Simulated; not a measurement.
# B2Pd: what a guessed cell relaxes into, part 2 of 2

Aim: relax a trial structure of B2Pd and see where it ends.

DFT PBE, scalar-relativistic, plane waves, PAW.

### 4 Spin check on a coarse mesh

input.yaml reads:

```yaml
crystal:
  lattice:
    - [0.0, 2.4623579033, 2.4623579033]
    - [2.4623579033, 0.0, 2.4623579033]
    - [2.4623579033, 2.4623579033, 0.0]
  atoms:
    - { symbol: B, position: [0.25, 0.25, 0.25] }
    - { symbol: B, position: [0.0, 0.0, 0.0] }
    - { symbol: Pd, position: [0.75, 0.75, 0.75], spin: 1.0 }
basis:
  ecutwfc: 420
kpoints:
  mp_grid: { grid: [6, 6, 6] }
hamiltonian:
  xc: pbe
scf:
  occupations: { method: gaussian, width: 0.1 }
  lower_state_search: "off"
output:
  forces: true
  stress: true
  eigenvalues: true
  populations: true
magnetization:
  spin_polarized: true
```

Launch:

```
$ dft run input.yaml --threads 1 --pin off --max-ram 2560MiB --backend cpu --events-out ev --progress --plain --runs-dir out
```

Log, shortened:

```text
[...]
SCF converged after 16 iterations
Magnetization: -0.0000 μB (12.0000 up, 12.0000 down)
Absolute magnetization: 0.0000 μB (∫|ρ↑−ρ↓|, with the PAW one-centre terms)
Spin contamination: 0.0000 ħ² per cell (⟨S²⟩ above its minimum at these occupations)
Per-site moments (μB) at R_I (Å): [(7.026457590710531e-8, 0.8796416052052144), (-9.778796488842597e-7, 0.8796416052052144), (-9.051278323879425e-8, 0.8796416052052144)]
Free energy (F): -7282.614078 eV
[...]
E sigma→0 (E₀):  -7282.609903 eV
Entropy (-TS):   -0.008350 eV (-2.783 meV/atom)
Fermi energy:    15.630962 eV
[...]
--- Forces (eV/Å), atoms counted from 1 ---
  atom   1  B     -0.00000000     0.00000000     0.00000000
  atom   2  B      0.00000000    -0.00000000    -0.00000000
  atom   3  Pd    -0.00000000     0.00000000    -0.00000000
[...]
--- Stress (GPa, compression-positive) ---
        0.390845      -0.000000       0.000000
       -0.000000       0.390845      -0.000000
        0.000000      -0.000000       0.390845
  P = ⅓ Tr σ = 0.3908 GPa (3.908 kbar)
--- Band table (eV; the first three rows and the last of 32) ---
  k-point 0 ↑: bands = ["-70.2488", "-35.9881", "-35.9881", "-35.9881", "2.3617", "9.5727", "9.5727", "9.5727", "11.3881", "11.3881", "16.0540", "16.0540", "16.0540", "19.1724", "21.2276", "21.2276", "21.2276"]
[...]
--- Löwdin populations: 3 sites ---
  site symbol       q [e]    m [muB]
     0      B      3.4505     0.0000
     1      B      3.5779    -0.0000
     2     Pd     16.8695    -0.0000
  spilling = 0.004255 (of n_electrons = 24.000000)
```

It took 3.9 s on 1 thread of Intel Xeon at 2.70GHz, shared host; peak memory 0.3 GiB.

Per atom:

| atom | Löwdin electrons |
| --- | --- |
| B1 | 3.45 |
| B2 | 3.58 |
| Pd3 | 16.87 |

The same cell is solved with trial moments on Pd. The largest site moment that stays is 0.00 μB and the cell's total 0.00 μB. The workflow keeps spin only above 0.25 μB on a site, so the next run goes without spin.

### 5 Final relaxation

The end of the coarse run is made exact in the group found at a tolerance of 0.06 Å and reduced to its primitive cell.

input.yaml reads:

```yaml
crystal:
  lattice:
    - [0.0, 2.4623579033, 2.4623579033]
    - [2.4623579033, 0.0, 2.4623579033]
    - [2.4623579033, 2.4623579033, 0.0]
  atoms:
    - { symbol: B, position: [0.25, 0.25, 0.25] }
    - { symbol: B, position: [0.0, 0.0, 0.0] }
    - { symbol: Pd, position: [0.75, 0.75, 0.75] }
basis:
  ecutwfc: 420
kpoints:
  mp_grid: { grid: [16, 16, 16] }
hamiltonian:
  xc: pbe
scf:
  occupations: { method: gaussian, width: 0.1 }
output:
  forces: true
  stress: true
  eigenvalues: true
relax:
  adjacent_minimum: "off"
  f_tol: 0.01
  max_steps: 80
  cell: { stress_tol: 0.05 }
```

Launch:

```
$ dft run input.yaml --threads 1 --pin off --max-ram 2560MiB --backend cpu --events-out ev --progress --plain --runs-dir out
```

Log, shortened:

```text
Warning: RAYON_NUM_THREADS=1 ignored (pool sized by the plan → 1); use --threads N
[...]
Pseudopotentials: kind: paw
Pseudopotential: B, paw, valence charge 3, recommended cutoff 420 eV (normal), B.paw
Pseudopotential: Pd, paw, valence charge 18, recommended cutoff 420 eV (normal), Pd.paw
Functional definition: PBE
[...]
Crystal: 3 atoms, lattice volume = 29.860 Å³
Basis set: ecut = 420 eV, 561 PW (Γ), exchange–correlation on 48×48×48 points (8 copies of the dense FFT grid, shifted against one another)
Bands: 16, of which v1, the nominal top of the filled ones, is band 12 counted from 1 (11 counted from 0)
Symmetry: 24 space group operations
Space group: F-43m (ITA 216), of the structure as read, at distance tolerance 3.1e-5 Å
k-points: 145 of 4096 (time reversal used)
[...]
        0.000000       0.036324       0.000000
        0.000000      -0.000000       0.036324
  P = ⅓ Tr σ = 0.0363 GPa (0.363 kbar)
--- Band table (eV; the first three rows and the last of 145) ---
  k-point 0: bands = ["-70.2681", "-36.0070", "-36.0070", "-36.0070", "2.3495", "9.5574", "9.5574", "9.5574", "11.3716", "11.3716", "16.0350", "16.0350", "16.0350", "19.1426", "21.1995", "21.1995"]
[...]
--- Relaxed structure (2 steps of the walk, 2 accepted, 1 SCFs on fresh bases) ---
  F+E_penalty+E_count = -7282.63498923 eV   max|allowed force component| = 2.606e-16 eV/Å   (the final SCF, on the basis selected at the relaxed cell)
  cell:  # Å, volume = 29.8892 Å³
    - [-3.0572232197373543e-34, 2.4631729805234737, 2.4631729805234737]
    - [2.4631729805234737, -1.2738430082238977e-33, 2.4631729805234737]
    - [2.4631729805234737, 2.4631729805234737, -1.2738430082238977e-33]
  atoms:
    - { symbol: B, position: [0.25, 0.25, 0.25] }
    - { symbol: B, position: [-2.4659409268178533e-34, 2.455077750928788e-34, 2.7592466758226203e-34] }
    - { symbol: Pd, position: [0.75, 0.75, 0.75] }
```

Wall time 30 s (1 thread of Intel Xeon at 2.70GHz, shared host); peak memory 0.4 GiB.

Relaxation path:

```
step  energy from step 1 (eV/cell)  largest force component (eV/Å)  pressure (GPa)  volume (Å³)
   1                        0.0000                          0.0000            0.25        29.86
   2                        0.0000                          0.0000            0.04        29.89
   3                        0.0000                          0.0000            0.04        29.89
```

Step 1 is the start. Step 3 repeats the geometry before it on a plane-wave basis chosen anew for that cell, so its energy need not be comparable with the rows above.

Lengths and angles in the start's conventional setting:

|  | before | after | change |
| --- | --- | --- | --- |
| a (Å) | 4.925 | 4.926 | 0.0 % |
| b (Å) | 4.925 | 4.926 | 0.0 % |
| c (Å) | 4.925 | 4.926 | 0.0 % |
| volume (Å³/atom) | 9.95 | 9.96 | +0.1 % |
| shortest distance (Å) | 2.132 | 2.133 | 0.0 % |
| space group (0.01 Å) | F-43m | F-43m | same |

Forces and stress were held to the start's 24 operations: a distortion of lower symmetry was not tested.

### 6 Changed: ecutwfc 700 eV, ecutrho_ratio 4

input.yaml reads:

```yaml
crystal:
  lattice:
    - [0.0, 2.4631729805, 2.4631729805]
    - [2.4631729805, 0.0, 2.4631729805]
    - [2.4631729805, 2.4631729805, 0.0]
  atoms:
    - { symbol: B, position: [0.25, 0.25, 0.25] }
    - { symbol: B, position: [0.0, 0.0, 0.0] }
    - { symbol: Pd, position: [0.75, 0.75, 0.75] }
basis:
  ecutwfc: "700 eV"
  ecutrho_ratio: 4
kpoints:
  mp_grid: { grid: [16, 16, 16] }
hamiltonian:
  xc: pbe
scf:
  occupations: { method: gaussian, width: 0.1 }
output:
  forces: true
  eigenvalues: true
  stress: true
```

Launch:

```
$ dft run input.yaml --threads 1 --pin off --max-ram 2560MiB --backend cpu --events-out ev --progress --plain --runs-dir out
```

Log, shortened:

```text
Warning: RAYON_NUM_THREADS=1 ignored (pool sized by the plan → 1); use --threads N
[...]
Pseudopotentials: kind: paw
Pseudopotential: B, paw, valence charge 3, recommended cutoff 420 eV (normal), B.paw
Pseudopotential: Pd, paw, valence charge 18, recommended cutoff 420 eV (normal), Pd.paw
Functional definition: PBE
[...]
Crystal: 3 atoms, lattice volume = 29.889 Å³
Basis set: ecut = 700 eV, 1243 PW (Γ), exchange–correlation on 64×64×64 points (8 copies of the dense FFT grid, shifted against one another)
Bands: 16, of which v1, the nominal top of the filled ones, is band 12 counted from 1 (11 counted from 0)
Symmetry: 24 space group operations
Space group: F-43m (ITA 216), of the structure as read, at distance tolerance 3.1e-5 Å
k-points: 145 of 4096 (time reversal used)
[...]
SCF iter   1: F=—  HF=-7282.642473 eV  |F-HF|=—  |Δ(HF+E_count)|=         —  Δρ=4.43e-3  dr2=5.94e-3  ethr=1.77e-3  ⟨swp⟩=5.5  Hψ=11449  notcnv=0
[...]
SCF iter   7: F=-7282.642315 eV  HF=-7282.642315 eV  |F-HF|=5.28e-10  |Δ(HF+E_count)|=   3.62e-8  Δρ=3.58e-6  dr2=2.41e-9  ethr=4.17e-10  ⟨swp⟩=4.7  Hψ=7928  notcnv=0
[...]
SCF converged after 7 iterations
Free energy (F): -7282.642315 eV
[...]
E sigma→0 (E₀):  -7282.639373 eV
Entropy (-TS):   -0.005883 eV (-1.961 meV/atom)
Fermi energy:    15.532581 eV
[...]
--- Forces (eV/Å), atoms counted from 1 ---
  atom   1  B     -0.00000000     0.00000000     0.00000000
  atom   2  B      0.00000000    -0.00000000     0.00000000
  atom   3  Pd    -0.00000000     0.00000000    -0.00000000
[...]
--- Stress (GPa, compression-positive) ---
        0.004370       0.000000       0.000000
        0.000000       0.004370      -0.000000
        0.000000      -0.000000       0.004370
  P = ⅓ Tr σ = 0.0044 GPa (0.044 kbar)
--- Band table (eV; the first three rows and the last of 145) ---
  k-point 0: bands = ["-70.2731", "-36.0104", "-36.0104", "-36.0104", "2.3491", "9.5572", "9.5572", "9.5572", "11.3714", "11.3714", "16.0334", "16.0334", "16.0334", "19.1427", "21.1979", "21.1979"]
[...]
```

Wall time 14 s (1 thread of Intel Xeon at 2.70GHz, shared host); peak memory 0.47 GiB.

| run | ending | energy change | pressure (GPa) | gap (eV) | force (eV/Å) | cycles | time |
| --- | --- | --- | --- | --- | --- | --- | --- |
| step 5 | converged | 0 | 0.0 | 0.00 | 0.00 | - | 30 s |
| variant | converged | -2.4 meV/atom | 0.0 | 0.00 | 0.00 | 7 | 14 s |

Changing the cutoff and numerical grids moves the energy by -2.4 meV/atom.

### 7 Summary of results

The summary covers parts 1 to 2. Changes of volume or cell count from the first structure of part 1.

| quantity | value |
| --- | --- |
| symmetry at the end (tolerance 0.05 Å) | space group F-43m (No. 216) |
| conventional cell | a = 4.926 Å, b = 4.926 Å, c = 4.926 Å, α = 90.00°, β = 90.00°, γ = 90.00° |
| volume | 9.96 Å³/atom |
| energy over the elements | +0.68 eV/atom |
| gap on the mesh | none (metal) |

What this shows: The space group F-43m (No. 216) is kept, and the volume per atom grows by 19.0 % from the first guess. With a positive formation energy it can't be a ground state. No finished test with a distortion of lower symmetry is shown, so the end may be a saddle point. Other magnetic orders were not searched.
